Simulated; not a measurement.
# NaS5: a trial structure relaxed

The task: take a trial cell of NaS5 to zero force and stress.

Computed with an electronic-structure code (DFT PBE, scalar-relativistic, plane waves, PAW, unless a step's input says otherwise).

## Step 1: The system as given

Symmetry: P6/mmm, No. 191, hexagonal system. Conventional cell: a = 5.685 Å, b = 5.685 Å, c = 4.500 Å, α = 90.00°, β = 90.00°, γ = 120.00°. Around Na (site symmetry 6/mmm) lie 18 S at 3.28 to 3.63 Å. S (site symmetry mmm) is surrounded by 8 S at 2.78 to 2.84 Å and 4 Na at 3.63 Å. S (site symmetry -6m2) has 9 S at 2.78 to 3.28 Å and 3 Na at 3.28 Å in its first shell of neighbours.

Coordinates:

```xyz
6
Lattice="5.6847 0.0000 0.0000 -2.8423 4.9231 0.0000 0.0000 0.0000 4.5002" Properties=species:S:1:pos:R:3 pbc="T T T"
Na    0.0000    0.0000    0.0000
S     2.8423    0.0000    2.2501
S     1.4212    2.4615    2.2501
S    -1.4212    2.4615    2.2501
S     0.0000    3.2820    0.0000
S     2.8423    1.6410    0.0000
```

The cell is invented: species swapped into a database cell of KAu5 (P6/mmm, No. 191), with Na on the K sites and S on the Au sites. The dimensions are guesses.

## Step 2: Probe: one point on a coarse mesh

Input file input.yaml:

```yaml
crystal:
  lattice:
    - [5.6846719, 0.0, 0.0]
    - [-2.84233595, 4.92307027, 0.0]
    - [0.0, 0.0, 4.50015658]
  atoms:
    - { symbol: Na, position: [0.0, 0.0, 0.0] }
    - { symbol: S, position: [0.5, 0.0, 0.5] }
    - { symbol: S, position: [0.5, 0.5, 0.5] }
    - { symbol: S, position: [0.0, 0.5, 0.5] }
    - { symbol: S, position: [0.33333333, 0.66666667, 0.0] }
    - { symbol: S, position: [0.66666667, 0.33333333, 0.0] }
basis:
  ecutwfc: 420
kpoints:
  mp_grid: { grid: [6, 6, 4] }
hamiltonian:
  xc: pbe
scf:
  occupations: { method: gaussian, width: 0.1 }
  lower_state_search: "off"
output:
  forces: true
  stress: true
  eigenvalues: true
```

Launch:

```bash
$ dft run input.yaml --threads 1 --pin off --max-ram 2560MiB --backend cpu --events-out ev --progress --plain --runs-dir out
```

What it wrote (excerpt; [...] marks lines left out):

```text
Warning: RAYON_NUM_THREADS=1 ignored (pool sized by the plan → 1); use --threads N
[...]
Pseudopotentials: kind: paw
Pseudopotential: Na, paw, valence charge 9, recommended cutoff 420 eV (normal), Na.paw
Pseudopotential: S, paw, valence charge 6, recommended cutoff 420 eV (normal), S.paw
Functional definition: PBE
[...]
Crystal: 6 atoms, lattice volume = 125.942 Å³
Basis set: ecut = 420 eV, 2439 PW (Γ), exchange–correlation on 80×80×64 points (8 copies of the dense FFT grid, shifted against one another)
Bands: 26, of which v1, the nominal top of the filled ones, is band 20 counted from 1 (19 counted from 0)
Symmetry: 24 space group operations
Space group: P6/mmm (ITA 191), of the structure as read, at distance tolerance 5.0e-5 Å
[...]
SCF converged after 6 iterations
Free energy (F): -5993.426883 eV
[...]
E sigma→0 (E₀):  -5993.415970 eV
Entropy (-TS):   -0.021826 eV (-3.638 meV/atom)
Fermi energy:    5.433765 eV
[...]
--- Forces (eV/Å), atoms counted from 1 ---
  atom   1  Na     0.00000000     0.00000000     0.00000000
  atom   2  S      0.00000000     0.00000000     0.00000000
  atom   3  S      0.00000000     0.00000000     0.00000000
  atom   4  S     -0.00000000     0.00000000     0.00000000
  atom   5  S     -0.00000000     0.00000000     0.00000000
  atom   6  S     -0.00000000    -0.00000000     0.00000000
[...]
--- Stress (GPa, compression-positive) ---
       -0.744122       0.000000       0.000000
       -0.000000      -0.744122       0.000000
        0.000000       0.000000     -11.303054
  P = ⅓ Tr σ = -4.2638 GPa (-42.638 kbar)
--- Band table (eV; the first three rows and the last of 21) ---
[... band rows left out ...]
[...]
```

Wall time 6.9 s (1 thread of Arm Neoverse N1, shared host); peak memory 0.35 GiB.

The probe gives pressure -4.3 GPa, largest force 0.00 eV/Å, gap on this mesh none (metal). A guess like this is first relaxed loosely on the coarse mesh.

(Continued in part 2 of 3.)
